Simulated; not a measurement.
# YZr31O63 defect cell: relaxing the atoms and nudged elastic band, part 3 of 3

The task, for YZr31O63 defect cell: 3 runs in a chain (relaxing the atoms and nudged elastic band).

DFT PBE, scalar-relativistic, plane waves, PAW.

### 4 Nudged elastic band

It takes the final geometry of step 2.

Input file input.yaml:

```yaml
crystal:
  lattice:
    - [10.28, 0.0, 0.0]
    - [0.0, 10.28, 0.0]
    - [0.0, 0.0, 10.28]
  atoms:
    - { symbol: Zr, position: [0.4889038999, -0.0181773494, -0.0051238092] }
    - { symbol: Zr, position: [0.7762624261, 0.2596373797, -0.0073190219] }
    - { symbol: "Y", position: [0.7577584765, -0.006406257, 0.2736485375] }
    - { symbol: Zr, position: [-0.006694201, -0.0043726501, 0.0143105701] }
    - { symbol: Zr, position: [0.2469434778, 0.2616807002, -0.0044868982] }
    - { symbol: Zr, position: [0.4911949393, 0.5045266581, -0.0223585078] }
    - { symbol: Zr, position: [0.7542752245, 0.75713597, 0.012430782] }
    - { symbol: Zr, position: [0.2602483313, -0.0029988172, 0.2401597057] }
    - { symbol: Zr, position: [0.496666, 0.2623855909, 0.2532341672] }
    - { symbol: Zr, position: [0.7503989711, 0.4996503176, 0.2440211215] }
    - { symbol: Zr, position: [0.4936626191, 0.0109787385, 0.4941026224] }
    - { symbol: Zr, position: [0.7442394831, 0.2631594362, 0.4904630496] }
    - { symbol: Zr, position: [0.7522988141, -0.0115228146, 0.7557805571] }
    - { symbol: Zr, position: [-0.0103635026, 0.5181402777, -0.010804462] }
    - { symbol: Zr, position: [0.2299146555, 0.7578629566, -0.009422385] }
    - { symbol: Zr, position: [-0.0057909247, 0.2541788814, 0.2598323333] }
    - { symbol: Zr, position: [0.2577078185, 0.5015340083, 0.2398408952] }
    - { symbol: Zr, position: [0.4985082678, 0.7452361475, 0.242178478] }
    - { symbol: Zr, position: [0.0196520217, -0.0099407208, 0.4813033617] }
    - { symbol: Zr, position: [0.2422085662, 0.2464149473, 0.4937416474] }
    - { symbol: Zr, position: [0.4822030906, 0.4858919629, 0.5118692688] }
    - { symbol: Zr, position: [0.7522819774, 0.7389342751, 0.4964968012] }
    - { symbol: Zr, position: [0.2456811548, 0.026908316, 0.7533587772] }
    - { symbol: Zr, position: [0.5176435166, 0.2290680473, 0.7759913251] }
    - { symbol: Zr, position: [0.748054792, 0.5081007411, 0.7450913643] }
    - { symbol: Zr, position: [0.0105569906, 0.7345563126, 0.2569281597] }
    - { symbol: Zr, position: [0.0092684669, 0.5123300812, 0.5174810547] }
    - { symbol: Zr, position: [0.271929038, 0.7495667586, 0.4992960319] }
    - { symbol: Zr, position: [-0.0222259393, 0.2452474803, 0.7334283435] }
    - { symbol: Zr, position: [0.2437802086, 0.5050410507, 0.7541375946] }
    - { symbol: Zr, position: [0.4988872567, 0.761084936, 0.7478122281] }
    - { symbol: Zr, position: [0.0099757933, 0.7796232966, 0.7357938694] }
    - { symbol: O, position: [0.8947528826, 0.3879733223, 0.1100839806] }
    - { symbol: O, position: [0.8805357523, 0.1208202866, 0.4086692701] }
    - { symbol: O, position: [0.1564578443, 0.1024766199, 0.0860076822] }
    - { symbol: O, position: [0.3931097015, 0.3669471178, 0.1002698343] }
    - { symbol: O, position: [0.6351105011, 0.5994710902, 0.0874541434] }
    - { symbol: O, position: [0.8695758318, 0.8801500706, 0.1208812053] }
    - { symbol: O, position: [0.3605839504, 0.1222084978, 0.3866190476] }
    - { symbol: O, position: [0.609013102, 0.4084331008, 0.3703628736] }
    - { symbol: O, position: [0.8824897605, 0.600645411, 0.3866508312] }
    - { symbol: O, position: [0.583321199, 0.06230762, 0.66934298] }
    - { symbol: O, position: [0.8543946511, 0.3962130966, 0.6006213378] }
    - { symbol: O, position: [0.8917756643, 0.1162650949, 0.8831492932] }
    - { symbol: O, position: [0.1325886707, 0.615309587, 0.1093087754] }
    - { symbol: O, position: [0.3609711306, 0.8641739756, 0.1023990303] }
    - { symbol: O, position: [0.0919818815, 0.3589875253, 0.4174823706] }
    - { symbol: O, position: [0.3903715291, 0.6254838822, 0.3876208026] }
    - { symbol: O, position: [0.6407728681, 0.8958686842, 0.4275489483] }
    - { symbol: O, position: [0.0989433057, 0.1373616399, 0.5984060329] }
    - { symbol: O, position: [0.3204221159, 0.4000241257, 0.593935281] }
    - { symbol: O, position: [0.6463863943, 0.5835223274, 0.5783301781] }
    - { symbol: O, position: [0.8955833374, 0.9173799968, 0.6270510266] }
    - { symbol: O, position: [0.3782536931, 0.1242524614, 0.8950925304] }
    - { symbol: O, position: [0.6392671699, 0.3684958084, 0.8775726757] }
    - { symbol: O, position: [0.8383259071, 0.6115164305, 0.8932277526] }
    - { symbol: O, position: [0.1492571668, 0.8676903842, 0.3821270027] }
    - { symbol: O, position: [0.1373584447, 0.6418513628, 0.6095102819] }
    - { symbol: O, position: [0.3966369944, 0.8721799121, 0.6004338747] }
    - { symbol: O, position: [0.1512320098, 0.4160764276, 0.923502809] }
    - { symbol: O, position: [0.3526495903, 0.6271336155, 0.8947517106] }
    - { symbol: O, position: [0.6186659073, 0.8613267199, 0.8968278658] }
    - { symbol: O, position: [0.124174784, 0.9025516325, 0.8841796047] }
    - { symbol: O, position: [0.846935195, 0.3538718082, 0.3459707516] }
    - { symbol: O, position: [0.1365457455, 0.6128092861, 0.361333495] }
    - { symbol: O, position: [0.0870270708, 0.4043262353, 0.6781894325] }
    - { symbol: O, position: [0.3614515041, 0.3694773163, 0.3580209859] }
    - { symbol: O, position: [0.6559715117, 0.6647644283, 0.3283903949] }
    - { symbol: O, position: [0.8958421087, 0.853847759, 0.3762101158] }
    - { symbol: O, position: [0.1210678366, 0.1128628261, 0.3396587535] }
    - { symbol: O, position: [0.5861328007, 0.3321406451, 0.6159971446] }
    - { symbol: O, position: [0.8859315516, 0.6481360112, 0.6425125365] }
    - { symbol: O, position: [0.1464654918, 0.8886649622, 0.6314274134] }
    - { symbol: O, position: [0.8874249491, 0.3743146338, 0.860699222] }
    - { symbol: O, position: [0.1003597987, 0.6501747837, 0.8599141084] }
    - { symbol: O, position: [0.1502998983, 0.3472149788, 0.1678297078] }
    - { symbol: O, position: [0.3944517993, 0.877795458, 0.350124074] }
    - { symbol: O, position: [0.6164569686, 0.1448983606, 0.3746363581] }
    - { symbol: O, position: [0.3864853205, 0.6274474155, 0.642466209] }
    - { symbol: O, position: [0.6682324381, 0.8199746416, 0.6658886054] }
    - { symbol: O, position: [0.8117446341, 0.16081273, 0.6564346097] }
    - { symbol: O, position: [0.3845653231, 0.3749277541, 0.8415495582] }
    - { symbol: O, position: [0.5902957929, 0.6023210685, 0.8271183353] }
    - { symbol: O, position: [0.876029003, 0.8613588594, 0.8754251571] }
    - { symbol: O, position: [0.1387072413, 0.1697926427, 0.839278883] }
    - { symbol: O, position: [0.6513578731, 0.3204671834, 0.139980735] }
    - { symbol: O, position: [0.8824860063, 0.6358743349, 0.1370223474] }
    - { symbol: O, position: [0.1151119143, 0.8641524295, 0.1379408956] }
    - { symbol: O, position: [0.3575324557, 0.1450811206, 0.6368920072] }
    - { symbol: O, position: [0.3696393531, 0.8820070506, 0.8523373956] }
    - { symbol: O, position: [0.6357839502, 0.1183016048, 0.9176461793] }
    - { symbol: O, position: [0.3882962418, 0.6132957344, 0.138183765] }
    - { symbol: O, position: [0.6148459392, 0.8799708571, 0.1426631751] }
    - { symbol: O, position: [0.8788831461, 0.1335322377, 0.1364878418] }
    - { symbol: O, position: [0.4283771557, 0.1026009862, 0.1504330451] }
total_charge: 1
scf:
  occupations: { method: gaussian, width: 0.02 }
output:
  forces: true
  stress: false
  eigenvalues: true
hamiltonian:
  xc: pbe
kpoints:
  mp_grid: { grid: [1, 1, 1] }
neb:
  images: 3
  f_tol: 0.05
  final_atoms:
    - { symbol: Zr, position: [0.5012442709, 0.0001596005, 0.0002532223] }
    - { symbol: Zr, position: [0.7501801842, 0.2490634493, 0.0002566524] }
    - { symbol: "Y", position: [0.7563767997, -0.0060235119, 0.2445169346] }
    - { symbol: Zr, position: [-0.0024948934, 0.0045052206, -0.0028611619] }
    - { symbol: Zr, position: [0.2492131117, 0.2468301563, 3.4326e-06] }
    - { symbol: Zr, position: [0.5035098468, 0.5011260459, 1.94517e-05] }
    - { symbol: Zr, position: [0.7458287226, 0.7528150713, -0.0028770575] }
    - { symbol: Zr, position: [0.2493796853, -0.0018958793, 0.2473519083] }
    - { symbol: Zr, position: [0.4839267729, 0.2663935707, 0.2409477099] }
    - { symbol: Zr, position: [0.7522017481, 0.5009165506, 0.247355021] }
    - { symbol: Zr, position: [0.4914939496, -0.0125025397, 0.5094658275] }
    - { symbol: Zr, position: [0.7628851066, 0.2589328296, 0.5094613138] }
    - { symbol: Zr, position: [0.7498041968, 0.0005727389, 0.7450570852] }
    - { symbol: Zr, position: [-0.002247814, 0.500449127, 0.0021684389] }
    - { symbol: Zr, position: [0.2498595773, 0.7525939047, 0.0021627059] }
    - { symbol: Zr, position: [-0.000243213, 0.2500584705, 0.250374589] }
    - { symbol: Zr, position: [0.2429328751, 0.5074202027, 0.2508577429] }
    - { symbol: Zr, position: [0.5002672652, 0.7506180004, 0.2503835036] }
    - { symbol: Zr, position: [-0.0030333524, 0.0007645992, 0.5018714883] }
    - { symbol: Zr, position: [0.2527051593, 0.2507020491, 0.497369177] }
    - { symbol: Zr, position: [0.4996749446, 0.4977072508, 0.4973799441] }
    - { symbol: Zr, position: [0.7495976376, 0.7533423781, 0.5018568276] }
    - { symbol: Zr, position: [0.2469131731, -0.0019032495, 0.7507612663] }
    - { symbol: Zr, position: [0.4969016125, 0.2534705288, 0.7502527123] }
    - { symbol: Zr, position: [0.7522939594, 0.5034420267, 0.7507818886] }
    - { symbol: Zr, position: [-0.0031485007, 0.7534378789, 0.2459453553] }
    - { symbol: Zr, position: [-0.0011260017, 0.5081015821, 0.496686573] }
    - { symbol: Zr, position: [0.2422833375, 0.7515383149, 0.4966904485] }
    - { symbol: Zr, position: [0.0036392063, 0.2562594511, 0.7526674338] }
    - { symbol: Zr, position: [0.2488276007, 0.5015685151, 0.7541036071] }
    - { symbol: Zr, position: [0.4941198432, 0.7467956183, 0.7527263353] }
    - { symbol: Zr, position: [-0.0006357858, 0.7510019613, 0.7552294912] }
    - { symbol: O, position: [0.8657212707, 0.3824149888, 0.1019669057] }
    - { symbol: O, position: [0.8726811883, 0.1251207928, 0.3961307944] }
    - { symbol: O, position: [0.1238579349, 0.1244669327, 0.0984824776] }
    - { symbol: O, position: [0.3705036974, 0.3798170619, 0.1014343843] }
    - { symbol: O, position: [0.6259215256, 0.6264519359, 0.0984963376] }
    - { symbol: O, position: [0.874424717, 0.87587811, 0.1001258268] }
    - { symbol: O, position: [0.4076096078, 0.1326349403, 0.3966131064] }
    - { symbol: O, position: [0.6178526168, 0.342934547, 0.3965854439] }
    - { symbol: O, position: [0.8640956521, 0.6187320651, 0.3986848437] }
    - { symbol: O, position: [0.6432974004, 0.1070986251, 0.5708124482] }
    - { symbol: O, position: [0.8897887449, 0.381116388, 0.6072953557] }
    - { symbol: O, position: [0.8678271045, 0.1214747205, 0.8959414965] }
    - { symbol: O, position: [0.1246038299, 0.6257491936, 0.1007474011] }
    - { symbol: O, position: [0.367903108, 0.8845769966, 0.1019906382] }
    - { symbol: O, position: [0.1260820515, 0.3821102055, 0.4053744748] }
    - { symbol: O, position: [0.3683474445, 0.6243844956, 0.4053762742] }
    - { symbol: O, position: [0.6252996509, 0.8777159616, 0.3961337505] }
    - { symbol: O, position: [0.1396753676, 0.1131859193, 0.5954343391] }
    - { symbol: O, position: [0.3933009424, 0.3570962451, 0.595878224] }
    - { symbol: O, position: [0.6372671627, 0.610656085, 0.5954302721] }
    - { symbol: O, position: [0.8668331954, 0.8835116524, 0.60268457] }
    - { symbol: O, position: [0.3722982168, 0.1250133846, 0.9000221258] }
    - { symbol: O, position: [0.6253231223, 0.377985924, 0.9000440115] }
    - { symbol: O, position: [0.8724265838, 0.6235652647, 0.8996523421] }
    - { symbol: O, position: [0.1317340289, 0.8863966367, 0.3987149652] }
    - { symbol: O, position: [0.1344572178, 0.6159492498, 0.6024426968] }
    - { symbol: O, position: [0.3692532257, 0.8606350738, 0.6073276482] }
    - { symbol: O, position: [0.1241585991, 0.3773890694, 0.9024958546] }
    - { symbol: O, position: [0.3729339854, 0.6262070803, 0.902522953] }
    - { symbol: O, position: [0.628769743, 0.882416338, 0.895927749] }
    - { symbol: O, position: [0.1267343004, 0.877880695, 0.8996536511] }
    - { symbol: O, position: [0.8733539384, 0.3743314716, 0.3544465489] }
    - { symbol: O, position: [0.1177990605, 0.6326586083, 0.3526249302] }
    - { symbol: O, position: [0.145220962, 0.3599038125, 0.6539556252] }
    - { symbol: O, position: [0.3675306813, 0.3829115729, 0.3501419227] }
    - { symbol: O, position: [0.6135361538, 0.6137397966, 0.347546264] }
    - { symbol: O, position: [0.8843300696, 0.8661446599, 0.3609693194] }
    - { symbol: O, position: [0.1367288879, 0.1369217783, 0.3475178027] }
    - { symbol: O, position: [0.6419928912, 0.3616123922, 0.6534365836] }
    - { symbol: O, position: [0.8803015823, 0.6309242187, 0.6484682578] }
    - { symbol: O, position: [0.119409329, 0.8701029961, 0.6484634284] }
    - { symbol: O, position: [0.8755780644, 0.3728466459, 0.8540908543] }
    - { symbol: O, position: [0.1241309537, 0.6261724067, 0.8522274061] }
    - { symbol: O, position: [0.1185130489, 0.3791193163, 0.1529796209] }
    - { symbol: O, position: [0.3760732244, 0.8770889737, 0.3544627452] }
    - { symbol: O, position: [0.6188037004, 0.1315390557, 0.1145328342] }
    - { symbol: O, position: [0.3905135381, 0.6051729519, 0.6539787722] }
    - { symbol: O, position: [0.6206046964, 0.8656658235, 0.6493564408] }
    - { symbol: O, position: [0.8847077287, 0.1297391032, 0.649369057] }
    - { symbol: O, position: [0.3756985135, 0.3746851109, 0.8508966311] }
    - { symbol: O, position: [0.6252078057, 0.6276200555, 0.8495338612] }
    - { symbol: O, position: [0.8752837091, 0.8749961148, 0.8500412487] }
    - { symbol: O, position: [0.1226564448, 0.125090401, 0.8495346977] }
    - { symbol: O, position: [0.6170510187, 0.3843255168, 0.1486754013] }
    - { symbol: O, position: [0.8742166994, 0.6277047765, 0.1494659331] }
    - { symbol: O, position: [0.1225754004, 0.8761449546, 0.1494816465] }
    - { symbol: O, position: [0.3887134831, 0.1084092582, 0.6534136188] }
    - { symbol: O, position: [0.3774564508, 0.8748054857, 0.8541110797] }
    - { symbol: O, position: [0.6233425779, 0.1269138686, 0.8458953067] }
    - { symbol: O, position: [0.3712936244, 0.6317829672, 0.1529830111] }
    - { symbol: O, position: [0.6149860219, 0.8700317944, 0.1394599615] }
    - { symbol: O, position: [0.880317659, 0.1353429233, 0.1394734109] }
    - { symbol: O, position: [0.3660148374, 0.1332696699, 0.1486676593] }
```

The run is started by

```sh
$ dft run input.yaml --threads 8 --pin off --max-ram 20480MiB --backend cpu --events-out ev --progress --plain --runs-dir out
```

The program printed, shortened:

```text
Warning: neb: disabling space-group detection — the band's intermediate images generally break the endpoint symmetry, so no spatial operation reduces the k-mesh or symmetrises the density, except that a semilocal band can use its path's symmetry ahead of convergence; time reversal is [...]
Warning: RAYON_NUM_THREADS=8 ignored (pool sized by the plan → 8); use --threads N
[...]
Pseudopotentials: kind: paw
Pseudopotential: Zr, paw, valence charge 12, recommended cutoff 420 eV (normal), Zr.paw
Pseudopotential: Y, paw, valence charge 11, recommended cutoff 420 eV (normal), Y.paw
Pseudopotential: O, paw, valence charge 6, recommended cutoff 420 eV (normal), O.paw
Functional definition: PBE
[...]
parallel-image band execution: 3 concurrent image workers
```

### 5 The log goes on: vneb

Output, continued, shortened:

```text
NEB image 0
Crystal: 95 atoms, lattice volume = 1086.374 Å³
Basis set: ecut = 420 eV, 21247 PW (Γ), exchange–correlation on 144×144×144 points (8 copies of the dense FFT grid, shifted against one another)
Bands: 475, of which v1, the nominal top of the filled ones, is band 380 counted from 1 (379 counted from 0)
Symmetry: 1 space group operations
k-points: 1
[...]
--- Forces (eV/Å), atoms counted from 1 ---
  atom   1  Zr    -0.00022144    -0.00230095     0.00015878
  atom   2  Zr     0.00111313    -0.00169723    -0.00032799
  atom   3  Y     -0.00046534     0.00056176     0.00129728
  atom   4  Zr    -0.00191626    -0.00269017    -0.00293375
  atom   5  Zr    -0.00253109     0.00646257    -0.00285704
  atom   6  Zr    -0.00225727    -0.00150108    -0.00312750
  atom   7  Zr    -0.00123520     0.00018205    -0.00313977
  atom   8  Zr    -0.00296400    -0.00137264     0.00062972
[...]
```

### 6 The output, continued: vneb

Output, continued, shortened:

```text
  atom  46  O      0.00046982    -0.00014532    -0.00179962
  atom  47  O     -0.00271529    -0.00129986    -0.00084709
  atom  48  O      0.00069463     0.00149642     0.00118403
  atom  49  O     -0.00282565    -0.00320406    -0.00292574
  atom  50  O      0.00218933    -0.00018993     0.00200808
  atom  51  O     -0.00299180    -0.00277663     0.00113784
  atom  52  O     -0.00207420    -0.00403837    -0.00115009
[...]
    - { symbol: O, position: [0.5874032095564266, 0.1680354898740431, 0.9311005912996125] }
    - { symbol: O, position: [0.3751607860145524, 0.6291182233258282, 0.14678765849233172] }
    - { symbol: O, position: [0.619814408516278, 0.8636455413169307, 0.12365826160405849] }
    - { symbol: O, position: [0.8362663855184469, 0.15734328294054722, 0.13949774124822978] }
    - { symbol: O, position: [0.3457927318351804, 0.14211718553593214, 0.15261960393319468] }
```

It took 56 min on 8 threads of Intel Xeon Platinum 8488C (Sapphire Rapids), shared host; peak memory 5.1 GiB.

### 7 What the band shows

Images 0 and 4 are the ends. Energies count from image 0; the path length is the program's own measure over all atoms.

| image | path (Å) | energy (eV) | O78 x y z (Å) | band force (eV/Å) |
| --- | --- | --- | --- | --- |
| 0 | 0.000 | 0.0000 | 6.34 1.49 3.85 | - |
| 1 | 3.006 | 0.1955 | 6.37 1.29 3.67 | 0.028 |
| 2* | 6.012 | 0.7955 | 5.95 0.96 2.58 | 0.008 |
| 3 | 7.887 | 0.0376 | 6.01 1.10 1.52 | 0.039 |
| 4 | 9.762 | 0.0284 | 6.36 1.35 1.18 | - |

The star marks the climbing image.

image, energy (eV) and a bar:
```
        0      0.000 
        1      0.196 #######
        2      0.796 ##############################
        3      0.038 #
        4      0.028 #
```

How the highest energy settled:

| iteration | highest image above image 0 (eV) | largest band force (eV/Å) |
| --- | --- | --- |
| 1 | 3.3143 | 2.672 |
| 8 | 1.1670 | 0.408 |
| 15 | 1.1075 | 0.097 |
| 22 | 1.0841 | 0.054 |
| 29 | 1.0612 | 0.076 |
| 36 | 1.0499 | 0.057 |
| 43 | 1.0265 | 0.082 |
| 50 | 0.9868 | 0.108 |
| 57 | 0.9623 | 0.071 |
| 64 | 0.9435 | 0.086 |
| 71 | 0.9256 | 0.050 |
| 78 | 0.8868 | 0.079 |
| 85 | 0.8162 | 0.885 |
| 92 | 0.7974 | 0.042 |
| 96 | 0.7955 | 0.039 |

Positions (Å) of image 2:

```xyz
95
Lattice="10.280 0.000 0.000 0.000 10.280 0.000 0.000 0.000 10.280" Properties=species:S:1:pos:R:3 pbc="T T T" image=2 dE=0.7955
Zr    5.120   -0.071   -0.072
Zr    7.766    2.763   -0.057
Y     7.790   -0.096    2.584
Zr    0.074    0.009   -0.168
Zr    2.527    2.582    0.077
Zr    5.103    5.090    0.164
Zr    7.755    7.829   -0.099
Zr    2.711   -0.018    2.702
Zr    4.997    2.646    2.635
Zr    7.733    5.262    2.441
Zr    5.140   -0.141    5.184
Zr    7.844    2.644    5.198
Zr    7.888   -0.052    7.532
Zr    0.084    5.233    0.059
Zr    2.768    7.674   -0.061
Zr   -0.149    2.595    2.498
Zr    2.480    5.245    2.612
Zr    5.196    7.742    2.525
Zr    0.090    0.053    5.076
Zr    2.466    2.631    5.056
Zr    5.014    5.094    5.046
Zr    7.781    7.758    5.228
Zr    2.639   -0.039    7.698
Zr    5.128    2.615    7.846
Zr    7.724    5.200    7.714
Zr    0.098    7.936    2.423
Zr   -0.150    5.249    5.024
Zr    2.470    7.660    5.183
Zr   -0.061    2.640    7.805
Zr    2.570    4.976    7.689
Zr    5.119    7.574    7.603
Zr    0.125    7.605    7.760
O     8.963    4.113    1.076
O     9.045    1.276    3.998
O     0.846    1.642    0.814
O     3.756    3.929    1.181
O     6.527    6.377    0.932
O     9.048    9.132    0.998
O     3.908    1.273    4.248
O     6.171    3.457    4.273
O     8.646    6.282    4.075
O     6.828    0.925    5.794
O     9.091    3.967    6.275
O     8.780    1.289    9.066
O     1.335    6.626    1.051
O     3.802    9.062    1.149
O     1.110    3.895    4.128
O     3.645    6.368    4.112
O     6.464    8.783    4.015
O     1.752    0.959    6.029
O     3.969    3.669    6.297
O     6.478    6.139    6.118
O     8.993    9.124    6.198
O     3.524    1.096    9.322
O     6.474    4.290    9.189
O     9.130    6.424    9.209
O     1.438    9.049    4.045
O     1.316    6.207    6.206
O     3.839    8.851    6.238
O     1.257    3.900    9.231
O     4.058    6.399    9.201
O     6.711    9.486    9.160
O     1.478    8.993    9.226
O     8.803    3.827    3.635
O     1.069    6.501    3.627
O     1.451    3.560    6.713
O     3.644    3.884    3.714
O     6.067    6.077    3.431
O     9.166    8.853    3.777
O     1.290    1.377    3.517
O     6.727    3.421    6.893
O     9.047    6.552    6.607
O     1.295    8.830    6.642
O     8.981    3.872    8.858
O     1.487    6.421    8.775
O     1.189    4.034    1.582
O     3.965    8.961    3.696
O     5.954    0.957    2.583
O     3.890    6.251    6.633
O     6.455    8.833    6.621
O     9.288    1.344    6.531
O     3.828    3.772    8.913
O     6.736    6.861    8.581
O     9.173    8.979    8.705
O     1.113    1.161    8.559
O     6.385    3.738    1.499
O     9.010    6.635    1.520
O     1.232    9.365    1.499
O     4.421    0.943    6.944
O     4.096    8.924    8.838
O     6.039    1.727    9.572
O     3.857    6.467    1.509
O     6.372    8.878    1.271
O     8.597    1.617    1.434
O     3.555    1.461    1.569
```

### 8 The runs side by side

This closing draws on all 3 parts.

| step | energy above the lowest (eV) | gap on the mesh (eV) | time |
| --- | --- | --- | --- |
| 2 | 0.000 | 3.78 | 5.4 min |
| 3 | 0.028 | 3.86 | 94 s |

| quantity | value |
| --- | --- |
| barrier forwards | 0.80 eV |
| barrier backwards | 0.77 eV |
| second end relative to first | +0.028 eV |
| highest image | 2 of 0 to 4, climbing |
| band iterations | 96 |
| lowest curvatures at the top | -1.37 and 0.16 eV/Å² |

In words: The barrier from the first end is 0.80 eV, 31 times kT at 300 K; with a typical attempt rate of 10^13 per second that is roughly 10^0 events a second. The second end lies 0.028 eV above the first, so the way back costs 0.77 eV. The test of curvatures at the top gave "unresolved", so the point may be no simple saddle.

These are semilocal Kohn-Sham gaps, which aren't the measured quantity. Such gaps usually fall short of the measured ones.
